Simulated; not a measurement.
A first try at a comparison of dispersion corrections of CH6BFOSi, SMILES OC([SiH3])BF, using the program through its Python package.

Contents of `ch6bfosi.xyz`:
```text
11

O     0.09820    1.31580    1.02060
C     0.21610    0.04360    0.55510
Si   -1.21380   -0.42120   -0.61070
B     1.67460   -0.05100   -0.22560
F     1.86750    0.77980   -1.37940
H    -0.66180    1.34880    1.69970
H     0.26770   -0.66050    1.41760
H    -2.41860   -0.32110    0.12180
H    -1.20510    0.51690   -1.69960
H    -0.98180   -1.79720   -1.05420
H     2.42240   -0.81080    0.17540
```

`run_disp.py`:
```python
# -*- coding: utf-8 -*-
"""Dispersion corrections for CH6BFOSi."""

import dft as az


def main():
    geometry = az.Crystal.molecule_from_extxyz("ch6bfosi.xyz")

    base = geometry.basis(gaussian="def2-SVP")
    for name in ["revpbe", "pbe"]:
        for correction in ("d3bj", "d4"):
            rep = base.functional(name, dispersion=correction).run().report
            print(f"{name:8s} {correction:5s} total {rep['free_energy_ev']:.5f} eV, of which dispersion {1000 * rep['dispersion']['energy']['ev']:.2f} meV")


if __name__ == "__main__":
    main()
```

```console
$ python run_disp.py
Traceback (most recent call last):
  File "run_disp.py", line 18, in <module>
    main()
    ~~~~^^
  File "run_disp.py", line 10, in main
    base = geometry.basis(gaussian="def2-SVP")
           ^^^^^^^^^^^^^^
AttributeError: 'Crystal' object has no attribute 'basis'
$ echo $?
1
```

What is wrong, and how is it mended?

The fault: settings are called on the crystal, without .calculation(). The correction:

```diff
--- before
+++ after
@@ -9,3 +9,3 @@
 
-    base = geometry.basis(gaussian="def2-SVP")
+    base = geometry.calculation().basis(gaussian="def2-SVP")
     for name in ["revpbe", "pbe"]:
```

The mended script runs so:

Output of `python run_disp.py`:
```text
revpbe   d3bj  total -14441.65779 eV, of which dispersion -533.97 meV
revpbe   d4    total -14441.78132 eV, of which dispersion -657.50 meV
pbe      d3bj  total -14433.49552 eV, of which dispersion -214.07 meV
pbe      d4    total -14433.49221 eV, of which dispersion -210.76 meV
```

Total energies depend on the basis set; only differences at equal settings carry meaning. The geometry is a force-field or estimated start, not a minimum of this method, and the basis set is short of its limit. D4 holds the three-body term, and d3bj doesn't. Wall time of the script: 18 s on 1 thread of Arm Neoverse N1 (shared host), peak memory 0.19 GiB.
